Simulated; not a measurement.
# FeP3: which structure is lowest, part 4 of 4

Aim: relax 2 candidate structures of FeP3 by the same steps and rank them by energy.

DFT PBE, scalar-relativistic, plane waves, PAW.

## Step 6: Candidate B: Li3N type (P6/mmm, No. 191)

The structure is hexagonal, space group P6/mmm (No. 191). The conventional cell has a = 4.154 Å, b = 4.154 Å, c = 4.384 Å, α = 90.00°, β = 90.00°, γ = 120.00°. Fe (site symmetry 6/mmm) is surrounded by 8 P at 2.19 to 2.40 Å. Around P (site symmetry 6/mmm) lie 2 Fe at 2.19 Å. Around P (site symmetry -6m2) lie 3 Fe at 2.40 Å and 3 P at 2.40 Å.

```cif
data_structure
_symmetry_space_group_name_H-M 'P 1'
_symmetry_Int_Tables_number 1
_cell_length_a 4.1537
_cell_length_b 4.1537
_cell_length_c 4.3838
_cell_angle_alpha 90.000
_cell_angle_beta 90.000
_cell_angle_gamma 120.000
_cell_volume 65.50
loop_
_atom_site_label
_atom_site_type_symbol
_atom_site_fract_x
_atom_site_fract_y
_atom_site_fract_z
_atom_site_occupancy
Fe1 Fe 0.00000 0.00000 0.00000 1
P1 P 0.00000 0.00000 0.50000 1
P2 P 0.33333 0.66667 0.00000 1
P3 P 0.66667 0.33333 0.00000 1
```

## Step 7: Quick check of gap, pressure and forces (candidate B)

Contents of input.yaml:

```yaml
crystal:
  lattice:
    - [4.1536703255, 0.0, 0.0]
    - [-2.0768351627, 3.5971840209, 0.0]
    - [0.0, 0.0, 4.3837679977]
  atoms:
    - { symbol: Fe, position: [0.0, 0.0, 0.0], spin: 4.0 }
    - { symbol: P, position: [0.0, 0.0, 0.5] }
    - { symbol: P, position: [0.3333333333, 0.6666666667, 0.0] }
    - { symbol: P, position: [0.6666666667, 0.3333333333, 0.0] }
basis:
  ecutwfc: 420
kpoints:
  mp_grid: { grid: [6, 6, 4] }
hamiltonian:
  xc: pbe
scf:
  occupations: { method: gaussian, width: 0.1 }
  lower_state_search: "off"
output:
  forces: true
  stress: true
  eigenvalues: true
  populations: true
magnetization:
  spin_polarized: true
```

The run is started by

```sh
$ dft run input.yaml --threads 1 --pin off --max-ram 2560MiB --backend cpu --events-out ev --progress --plain --runs-dir out
```

What it wrote, cut to the lines that bear on the results:

```text
Warning: RAYON_NUM_THREADS=1 ignored (pool sized by the plan → 1); use --threads N
[...]
Pseudopotentials: kind: paw
Pseudopotential: Fe, paw, valence charge 16, recommended cutoff 420 eV (normal), Fe.paw
Pseudopotential: P, paw, valence charge 5, recommended cutoff 420 eV (normal), P.paw
Functional definition: PBE
[...]
Crystal: 4 atoms, lattice volume = 65.500 Å³
[...]
        3.003917       0.000000      -0.000000
        0.000000       3.003917      -0.000000
       -0.000000      -0.000000      -1.948451
  P = ⅓ Tr σ = 1.3531 GPa (13.531 kbar)
--- Band table (eV; the first three rows and the last of 42) ---
[... band rows left out ...]
[...]
--- Löwdin populations: 4 sites ---
  site symbol       q [e]    m [muB]
     0     Fe     15.6719     0.9187
     1      P      5.0398    -0.0608
     2      P      4.9340     0.0503
     3      P      4.9340     0.0503
  spilling = 0.013554 (of n_electrons = 31.000000)
```

It took 7.2 s on 1 thread of Intel Xeon 6975P-C (Granite Rapids), shared host; peak memory 0.38 GiB.

Per atom:

```
atom  moment in the atom's sphere (μB)  Löwdin electrons
 Fe1                              0.92             15.67
  P2                             -0.03              5.04
  P3                              0.02              4.93
  P4                              0.02              4.93
```

The Löwdin counts miss 0.42 of the 31 electrons, which the atomic orbitals do not span, so they are no charges.

Read-out: pressure 1.4 GPa, largest force 0.00 eV/Å, gap on this mesh none (metal). By this gap the next run takes a mesh of 12×12×10.

## Step 8: Relaxing cell and atoms (candidate B)

Edit input.yaml of step 7 so:

```diff
@@ -6,3 +6,3 @@
   atoms:
-    - { symbol: Fe, position: [0.0, 0.0, 0.0], spin: 4.0 }
+    - { symbol: Fe, position: [0.0, 0.0, 0.0], spin: 1.02 }
     - { symbol: P, position: [0.0, 0.0, 0.5] }
@@ -13,3 +13,3 @@
 kpoints:
-  mp_grid: { grid: [6, 6, 4] }
+  mp_grid: { grid: [12, 12, 10] }
 hamiltonian:
@@ -18,3 +18,2 @@
   occupations: { method: gaussian, width: 0.1 }
-  lower_state_search: "off"
 output:
@@ -26 +25,6 @@
   spin_polarized: true
+relax:
+  adjacent_minimum: "off"
+  f_tol: 0.01
+  max_steps: 80
+  cell: { stress_tol: 0.05 }
```

The run is started by

```sh
$ dft run input.yaml --threads 1 --pin off --max-ram 2560MiB --backend cpu --events-out ev --progress --plain --runs-dir out
```

What it wrote:

```text
Warning: RAYON_NUM_THREADS=1 ignored (pool sized by the plan → 1); use --threads N
[... 9 set-up lines as earlier in the session ...]
Crystal: 4 atoms, lattice volume = 65.500 Å³
Basis set: ecut = 420 eV, 1257 PW (Γ), exchange–correlation on 60×60×60 points (8 copies of the dense FFT grid, shifted against one another)
Bands: 21, of which v1, the nominal top of the filled ones, is band 16 counted from 1 (15 counted from 0)
Symmetry: 24 space group operations
Space group: P6/mmm (ITA 191), of the structure as read, at distance tolerance 4.0e-5 Å
Magnetic group: BNS 191.233 (UNI 1463), of the structure as read, at distance tolerance 4.0e-5 Å
k-points: 114 of 1440
[... 6 set-up lines as earlier in the session ...]
Starting moments: Σ|m| = 1.02 μB on 1 of 4 sites
[... 2 set-up lines as earlier in the session ...]
SCF iter   1: F=—  HF=-6744.608123 eV  |F-HF|=—  |Δ(HF+E_count)|=         —  Δρ=3.41e-2 (↑2.20e-2 ↓3.41e-2)  dr2=1.34e0  dr2_m=5.24e-2  M=1.053 μB ∫|m|=1.194 μB  β_m=0.30  ethr=3.10e-3  ⟨swp⟩=6.3  Hψ=24930  notcnv=0
Mixer restart at iter 1: flushing history
preconditioner: auto → Kerker (q_TF=auto, 2.408 Å⁻¹)  [metal: Δε(μ)=0.001 eV  Ē_g=7.332 eV  σ=0.100 eV  W_gap=0.01  n_scr=20 (ndim 8)  ℏωp=22.0 eV  f_vac=0.000  D(μ)=4.44/eV (n_scr^D=58)]
spin=Collinear: Kerker preconditioning applied to the charge; magnetization (m = ρ↑ − ρ↓) channel mixes plain (no charge-response kernel on spin).
SCF iter   2: F=—  HF=-6744.160311 eV  |F-HF|=—  |Δ(HF+E_count)|=   4.48e-1  Δρ=1.72e-2 (↑1.72e-2 ↓1.51e-2)  dr2=1.03e0  dr2_m=3.03e-2  M=1.028 μB ∫|m|=1.206 μB  β_m=0.35  ethr=3.10e-3  ⟨swp⟩=2.6  Hψ=8828  notcnv=0  defer=116
SCF iter   3: F=—  HF=-6744.840944 eV  |F-HF|=—  |Δ(HF+E_count)|=   6.81e-1  Δρ=1.31e-2 (↑1.31e-2 ↓1.20e-2)  dr2=8.29e-1  dr2_m=9.94e-3  M=1.011 μB ∫|m|=1.215 μB  β_m=0.42  ethr=3.10e-3  ⟨swp⟩=2.1  Hψ=6058  notcnv=0  defer=21
SCF iter   4: F=—  HF=-6745.421378 eV  |F-HF|=—  |Δ(HF+E_count)|=   5.80e-1  Δρ=6.77e-3 (↑5.78e-3 ↓6.77e-3)  dr2=2.76e-1  dr2_m=7.88e-4  M=0.977 μB ∫|m|=1.218 μB  β_m=0.69  ethr=2.68e-3  ⟨swp⟩=2.2  Hψ=8607  notcnv=0  defer=124
SCF iter   5: F=—  HF=-6745.434367 eV  |F-HF|=—  |Δ(HF+E_count)|=         —  Δρ=2.15e-2 (↑2.15e-2 ↓1.83e-2)  dr2=1.14e-2  dr2_m=2.35e-1  M=0.533 μB ∫|m|=0.792 μB  β_m=1.00  ethr=8.90e-4  ⟨swp⟩=3.0  Hψ=9390  notcnv=0  defer=126
Mixer restart at iter 5: flushing history
SCF iter   6: F=—  HF=-6745.437937 eV  |F-HF|=—  |Δ(HF+E_count)|=   3.57e-3  Δρ=6.91e-3 (↑6.91e-3 ↓1.51e-3)  dr2=4.27e-2  dr2_m=6.65e-3  M=0.486 μB ∫|m|=0.691 μB  β_m=0.69  ethr=1.61e-4  ⟨swp⟩=2.3  Hψ=8717  notcnv=0  defer=146
SCF iter   7: F=—  HF=-6745.456056 eV  |F-HF|=—  |Δ(HF+E_count)|=   1.81e-2  Δρ=5.73e-3 (↑1.45e-3 ↓5.73e-3)  dr2=1.03e-2  dr2_m=5.27e-3  M=0.447 μB ∫|m|=0.636 μB  β_m=0.66  ethr=1.38e-4  ⟨swp⟩=2.3  Hψ=8963  notcnv=0  defer=150
SCF iter   8: F=—  HF=-6745.452008 eV  |F-HF|=—  |Δ(HF+E_count)|=   4.05e-3  Δρ=5.35e-3 (↑5.35e-3 ↓1.30e-3)  dr2=1.30e-2  dr2_m=6.24e-3  M=0.420 μB ∫|m|=0.593 μB  β_m=0.17  ethr=3.32e-5  ⟨swp⟩=2.0  Hψ=9968  notcnv=0  defer=143
SCF iter   9: F=—  HF=-6745.451795 eV  |F-HF|=—  |Δ(HF+E_count)|=   2.13e-4  Δρ=3.46e-3 (↑2.04e-3 ↓3.46e-3)  dr2=8.46e-4  dr2_m=4.40e-3  M=0.400 μB ∫|m|=0.565 μB  β_m=0.37  ethr=3.32e-5  ⟨swp⟩=2.2  Hψ=8620  notcnv=0  defer=145
SCF iter  10: F=—  HF=-6745.451223 eV  |F-HF|=—  |Δ(HF+E_count)|=   5.72e-4  Δρ=2.59e-3 (↑2.59e-3 ↓2.02e-3)  dr2=4.95e-4  dr2_m=3.15e-3  M=0.345 μB ∫|m|=0.484 μB  β_m=0.60  ethr=2.73e-6  ⟨swp⟩=2.3  Hψ=8956  notcnv=0  defer=143
SCF iter  11: F=-6745.452097 eV  HF=-6745.452079 eV  |F-HF|=1.77e-5  |Δ(HF+E_count)|=   8.55e-4  Δρ=8.05e-4 (↑8.05e-4 ↓3.28e-4)  dr2=2.70e-4  dr2_m=1.69e-4  M=0.259 μB ∫|m|=0.352 μB  β_m=0.80  ethr=1.60e-6  ⟨swp⟩=2.2  Hψ=8668  notcnv=0  defer=142
SCF iter  12: F=-6745.452264 eV  HF=-6745.452271 eV  |F-HF|=7.01e-6  |Δ(HF+E_count)|=   1.93e-4  Δρ=4.21e-4 (↑3.73e-4 ↓4.21e-4)  dr2=3.91e-6  dr2_m=9.34e-5  M=0.234 μB ∫|m|=0.314 μB  β_m=0.90  ethr=8.72e-7  ⟨swp⟩=2.4  Hψ=8061  notcnv=0  defer=143
SCF iter  13: F=-6745.452251 eV  HF=-6745.452270 eV  |F-HF|=1.89e-5  |Δ(HF+E_count)|=   1.37e-6  Δρ=3.68e-4 (↑1.73e-4 ↓3.68e-4)  dr2=3.24e-5  dr2_m=4.34e-5  M=0.189 μB ∫|m|=0.251 μB  β_m=0.95  ethr=1.26e-8  ⟨swp⟩=3.5  Hψ=11498  notcnv=0  defer=139
SCF iter  14: F=-6745.452268 eV  HF=-6745.452279 eV  |F-HF|=1.17e-5  |Δ(HF+E_count)|=   9.29e-6  Δρ=2.60e-4 (↑1.22e-4 ↓2.60e-4)  dr2=1.45e-5  dr2_m=2.18e-5  M=0.199 μB ∫|m|=0.266 μB  β_m=0.98  ethr=1.26e-8  ⟨swp⟩=2.5  Hψ=9020  notcnv=0  defer=139
SCF iter  15: F=-6745.452280 eV  HF=-6745.452280 eV  |F-HF|=5.46e-7  |Δ(HF+E_count)|=   9.37e-7  Δρ=3.39e-5 (↑7.60e-6 ↓3.39e-5)  dr2=6.97e-7  dr2_m=2.20e-7  M=0.210 μB ∫|m|=0.281 μB  β_m=0.99  ethr=1.26e-8  ⟨swp⟩=2.5  Hψ=8826  notcnv=0  defer=140
SCF iter  16: F=-6745.452280 eV  HF=-6745.452280 eV  |F-HF|=2.46e-8  |Δ(HF+E_count)|=   6.93e-8  Δρ=1.72e-5 (↑1.47e-5 ↓1.72e-5)  dr2=2.24e-8  dr2_m=1.50e-7  M=0.211 μB ∫|m|=0.282 μB  β_m=0.99  ethr=2.25e-9  ⟨swp⟩=1.5  Hψ=5682  notcnv=0  defer=140
SCF iter  17: F=-6745.452280 eV  HF=-6745.452280 eV  |F-HF|=3.21e-8  |Δ(HF+E_count)|=   1.46e-8  Δρ=1.15e-5 (↑4.45e-6 ↓1.15e-5)  dr2=3.27e-8  dr2_m=3.77e-8  M=0.211 μB ∫|m|=0.283 μB  β_m=0.97  ethr=7.22e-11  ⟨swp⟩=2.7  Hψ=9264  notcnv=0  defer=140
SCF iter  18: F=-6745.452280 eV  HF=-6745.452280 eV  |F-HF|=1.24e-10  |Δ(HF+E_count)|=   3.25e-9  Δρ=2.13e-6 (↑1.80e-6 ↓2.13e-6)  dr2=2.58e-9  dr2_m=2.03e-9  M=0.212 μB ∫|m|=0.284 μB  β_m=0.96  ethr=7.22e-11  ⟨swp⟩=2.3  Hψ=8078  notcnv=0  defer=140
iter 19 did not close the SCF: its close was put off until two iterations running show no level that it waits for move by more than its bar (scf_convergence_deferred on its scf_iter line)
SCF iter  19: F=-6745.452280 eV  HF=-6745.452280 eV  |F-HF|=1.40e-8  |Δ(HF+E_count)|=   2.35e-9  Δρ=2.31e-6 (↑2.31e-6 ↓2.08e-6)  dr2=1.44e-8  dr2_m=2.18e-11  M=0.212 μB ∫|m|=0.284 μB  β_m=0.95  ethr=8.33e-12  ⟨swp⟩=5.5  Hψ=18027  notcnv=0
iter 20 did not close the SCF: its close was put off until two iterations running show no level that it waits for move by more than its bar (scf_convergence_deferred on its scf_iter line)
SCF iter  20: F=-6745.452280 eV  HF=-6745.452280 eV  |F-HF|=8.21e-10  |Δ(HF+E_count)|=  5.23e-10  Δρ=6.26e-7 (↑4.55e-7 ↓6.26e-7)  dr2=8.86e-10  dr2_m=5.49e-12  M=0.212 μB ∫|m|=0.284 μB  β_m=0.97  ethr=8.33e-12  ⟨swp⟩=1.1  Hψ=13105  notcnv=0
SCF iter  21: F=-6745.452280 eV  HF=-6745.452280 eV  |F-HF|=2.83e-10  |Δ(HF+E_count)|=  2.27e-11  Δρ=3.51e-7 (↑2.86e-7 ↓3.51e-7)  dr2=2.93e-10  dr2_m=6.71e-13  M=0.212 μB ∫|m|=0.284 μB  ethr=2.86e-12  ⟨swp⟩=1.0  Hψ=10494  notcnv=0
at 1 of the mixer's solves, the last at iteration 10, it left a direction of its history that read negative out of its fit and stepped the other way along it
SCF 1 converged in 21 iterations: F = -6745.452280 eV  dr2 = 2.93e-10
relax step   1: F+E_penalty+E_count = -6745.45228032 eV  Δ(F+E_penalty+E_count) = +0.000e0 eV  max|allowed force component| = 1.480e-16 eV/Å  Δτ_max = 0.0000 Å  P = +0.558 GPa  Ω = 65.500 Å³  (21 SCF iters, dr2 threshold 1.00e-7 eV, accepted)
[... 19 lines left out ...]
relax step   2: F+E_penalty+E_count = -6745.46687031 eV  Δ(F+E_penalty+E_count) = -1.459e-2 eV  max|allowed force component| = 1.092e-15 eV/Å  Δτ_max = 0.0000 Å  P = +0.420 GPa  Ω = 65.561 Å³  energy of the carried Pulay correction = +1.021e-5 eV  (11 SCF iters, dr2 threshold 4.00e-7 eV, accepted)
[... 21 lines left out ...]
relax step   3: F+E_penalty+E_count = -6745.48780578 eV  Δ(F+E_penalty+E_count) = -2.094e-2 eV  max|allowed force component| = 2.220e-16 eV/Å  Δτ_max = 0.0000 Å  P = +0.743 GPa  Ω = 65.500 Å³  energy of the carried Pulay correction = +1.131e-4 eV  (14 SCF iters, dr2 threshold 4.00e-7 eV, accepted)
[... 16 lines left out ...]
relax step   4: F+E_penalty+E_count = -6745.48737919 eV  Δ(F+E_penalty+E_count) = +4.266e-4 eV  max|allowed force component| = 4.256e-16 eV/Å  Δτ_max = 0.0000 Å  P = -0.926 GPa  Ω = 66.495 Å³  energy of the carried Pulay correction = -1.142e-4 eV  (10 SCF iters, dr2 threshold 4.00e-7 eV, rejected (line search))
[... 25 lines left out ...]
relax step   5: F+E_penalty+E_count = -6745.48918888 eV  Δ(F+E_penalty+E_count) = -1.383e-3 eV  max|allowed force component| = 2.961e-16 eV/Å  Δτ_max = 0.0000 Å  P = +0.107 GPa  Ω = 65.856 Å³  energy of the carried Pulay correction = +2.745e-5 eV  (20 SCF iters, accepted)
[... 15 lines left out ...]
relax step   6: F+E_penalty+E_count = -6745.48922307 eV  Δ(F+E_penalty+E_count) = -3.418e-5 eV  max|allowed force component| = 4.996e-16 eV/Å  Δτ_max = 0.0000 Å  P = +0.000 GPa  Ω = 65.913 Å³  energy of the carried Pulay correction = +1.256e-5 eV  (9 SCF iters, dr2 threshold 1.30e-7 eV, accepted)
[... 20 lines left out ...]
relax step   7: F+E_penalty+E_count = -6745.48936066 eV  Δ(F+E_penalty+E_count) = -1.376e-4 eV  max|allowed force component| = 3.516e-16 eV/Å  Δτ_max = 0.0000 Å  P = +0.011 GPa  Ω = 65.913 Å³  stress off target by 1.87e-2 GPa  SCF on the basis re-selected at this cell (its energy is not comparable with the rows above)  (15 SCF iters)
basis re-selected at this cell: Δ(F+E_penalty+E_count) = -1.376e-4 eV, ΔP = +0.011 GPa vs the last step (what re-selecting the basis moved, of the pressure what is left beyond the Pulay correction that the steps carried, after the strain that the cell walked since its last selection, with what the two solves' SCF thresholds leave and, on support functions, any second-order correction that the steps lacked; it is no measure of the basis error at this ecutwfc). This SCF's stress stands 1.87e-2 GPa from its target on what of the cell is left free (relax.cell.stress_tol is 5.00e-2 GPa) and its largest allowed force component is 3.52e-16 eV/Å (relax.f_tol is 1.00e-2 eV/Å): within both
SCF converged after 15 iterations
Magnetization: 0.0000 μB (15.5000 up, 15.5000 down)
Absolute magnetization: 0.0000 μB (∫|ρ↑−ρ↓|, with the PAW one-centre terms)
Spin contamination: 0.0000 ħ² per cell (⟨S²⟩ above its minimum at these occupations)
Per-site moments (μB) at R_I (Å): [(5.038464819884186e-6, 0.8781698355930301), (-1.2965371865571553e-7, 0.8781698355930301), (1.2879966547819395e-7, 1.0069133306218556), (1.2879966553652556e-7, 1.0069133306218556)]
Free energy (F): -6745.489361 eV
Harris-Foulkes:  -6745.489361 eV  (|F-HF|=2.73e-12)
Internal energy: -6745.470883 eV  (E = F + TS)
E sigma→0 (E₀):  -6745.480122 eV
Entropy (-TS):   -0.018478 eV (-4.620 meV/atom)
Fermi energy:    9.702619 eV
--- Per-component energies (eV) ---
  E_band       = -310.187051
  E_kinetic    = 564.223473
  E_local      = -3773.214192  (includes V_loc(G=0)·N_el)
  E_nonlocal   = 316.007093
  E_hartree    = 1617.593063
  E_xc         = -301.736981
  E_vxc        = -333.594292  (∫ρ·V_xc dr)
  E_paw        = -3072.438368  (= ΣΔE_a)
  E_vpaw       = -318.796241  (= ΣTr[D̂ρ^β])
  E_aug_tail   = 0.000914  (compensation charges beyond the density's cutoff)
  E_ewald      = -2095.905883
  E_smearing   = -0.018478  (= −TS)
  E_closure    = 0.000000  (closes the sum)
  Σ components = -6745.489361   (vs F -6745.489361, Δ=0.00e0)
--- Forces (eV/Å), atoms counted from 1 ---
  atom   1  Fe    -0.00000000     0.00000000     0.00000000
  atom   2  P     -0.00000000     0.00000000     0.00000000
  atom   3  P     -0.00000000     0.00000000     0.00000000
  atom   4  P      0.00000000     0.00000000    -0.00000000
  max |Σ_I F_I| component: 1.48e-16 eV/Å
--- Stress (GPa, compression-positive) ---
        0.018744       0.000000       0.000000
        0.000000       0.018744      -0.000000
        0.000000       0.000000      -0.003536
  P = ⅓ Tr σ = 0.0113 GPa (0.113 kbar)
--- Band table (eV; the first three rows and the last of 228) ---
  k-point 0 ↑: bands = ["-77.4093", "-43.5925", "-43.4875", "-43.4875", "-4.9191", "-0.2774", "3.7739", "3.8213", "3.8213", "4.6602", "6.9568", "6.9568", "7.8655", "7.8655", "9.3848", "10.5026", "10.5026", "10.6370", "11.8553", "11.8553", "11.9262"]
  k-point 1 ↑: bands = ["-77.4093", "-43.5927", "-43.4875", "-43.4875", "-4.8762", "-0.3469", "3.7884", "3.8308", "3.8308", "4.6269", "6.9149", "6.9149", "7.9315", "7.9315", "9.1989", "10.5068", "10.5068", "10.7675", "11.7909", "11.7909", "11.8289"]
  k-point 2 ↑: bands = ["-77.4092", "-43.5931", "-43.4875", "-43.4875", "-4.7570", "-0.5417", "3.8272", "3.8559", "3.8559", "4.5920", "6.8233", "6.8233", "8.0905", "8.0905", "8.6562", "10.5185", "10.5185", "11.1614", "11.5868", "11.6223", "11.6223"]
  k-point 113 ↓: bands = ["-77.4090", "-43.5941", "-43.4881", "-43.4881", "-1.7394", "-1.7394", "-0.3536", "1.8497", "4.5932", "4.5932", "5.2715", "7.2583", "7.2583", "9.3289", "9.3289", "11.4047", "11.5612", "11.5612", "11.7331", "11.7331", "15.7064"]
--- Relaxed structure (6 steps of the walk, 5 accepted, 1 SCFs on fresh bases) ---
  F+E_penalty+E_count = -6745.48936066 eV   max|allowed force component| = 3.516e-16 eV/Å   (the final SCF, on the basis selected at the relaxed cell)
  cell:  # Å, volume = 65.9132 Å³
    - [4.227939508982917, -2.9383815585528215e-11, -6.615111584909389e-34]
    - [-2.1139697544660114, 3.661503020457804, 2.0494119836257358e-33]
    - [-6.981563820368197e-34, 2.094469146110459e-33, 4.257793142269237]
  atoms:
    - { symbol: Fe, position: [-3.735175590371447e-35, -8.532926953590018e-35, 8.236092143148846e-84] }
    - { symbol: P, position: [-4.836145087300859e-35, 8.198302367107121e-35, 0.5] }
    - { symbol: P, position: [0.33333333333333326, 0.6666666666666666, -8.552847072295026e-50] }
    - { symbol: P, position: [0.6666666666666667, 0.33333333333333326, -2.1382117680737565e-50] }
--- Löwdin populations: 4 sites ---
  site symbol       q [e]    m [muB]
     0     Fe     15.7110     0.0000
     1      P      4.9643    -0.0000
     2      P      4.9590     0.0000
     3      P      4.9590     0.0000
  spilling = 0.013119 (of n_electrons = 31.000000)
```

Run time: 2.9 min. Hardware: 1 thread of Intel Xeon 6975P-C (Granite Rapids), shared host; peak memory 0.57 GiB.

The steps of the relaxation:

| step | E - E(step 1) (eV/cell) | largest force component (eV/Å) | pressure (GPa) | volume (Å³) |
| --- | --- | --- | --- | --- |
| 1 | 0.0000 | 0.0000 | 0.56 | 65.50 |
| 2 | -0.0146 | 0.0000 | 0.42 | 65.56 |
| 3 | -0.0355 | 0.0000 | 0.74 | 65.50 |
| 4 | -0.0351 | 0.0000 | -0.93 | 66.50 |
| 5 | -0.0369 | 0.0000 | 0.11 | 65.86 |
| 6 | -0.0369 | 0.0000 | 0.00 | 65.91 |
| 7 | -0.0371 | 0.0000 | 0.01 | 65.91 |

Step 1 is the start. Step 7 repeats the geometry before it on a plane-wave basis chosen anew for that cell, so its energy need not be comparable with the rows above. Step 4 was tried and not accepted.

|  | before | after | change |
| --- | --- | --- | --- |
| a (Å) | 4.154 | 4.228 | +1.8 % |
| b (Å) | 4.154 | 4.228 | +1.8 % |
| c (Å) | 4.384 | 4.258 | -2.9 % |
| volume (Å³/atom) | 16.38 | 16.48 | +0.6 % |
| shortest distance (Å) | 2.192 | 2.129 | -2.9 % |
| space group (0.01 Å) | P6/mmm | P6/mmm | same |

Forces and stress were held to the start's 24 operations: a distortion of lower symmetry was not tested.

Site by site:

```
atom  Löwdin electrons
 Fe1             15.71
  P2              4.96
  P3              4.96
  P4              4.96
```

The Löwdin counts miss 0.41 of the 31 electrons, which the atomic orbitals do not span, so they are no charges.

## Step 9: Ranking

This closing draws on all 4 parts.

Formation energies count from the elements, computed with the same settings in runs not shown here.

| candidate | start | space group at the end | atoms | volume (Å³/atom) | energy above the lowest (meV/atom) | gap on the mesh (eV) | formation energy (eV/atom) | largest moment (μB) |
| --- | --- | --- | --- | --- | --- | --- | --- | --- |
| B | Li3N type (P6/mmm, No. 191) | P6/mmm | 4 | 16.48 | 0.0 | 0.00 | +0.507 | 0.00 |
| A | ReO3 type (Pm-3m, No. 221) | Pm-3m | 4 | 20.90 | 192.5 | 0.00 | +0.699 | 1.06 |

What this shows: B (P6/mmm) is lowest, 193 meV/atom under A. The ranking holds among these candidates alone. The lowest formation energy here, +0.51 eV/atom, is positive, so the elements lie lower than the structures tried; another structure of the compound can lie lower.
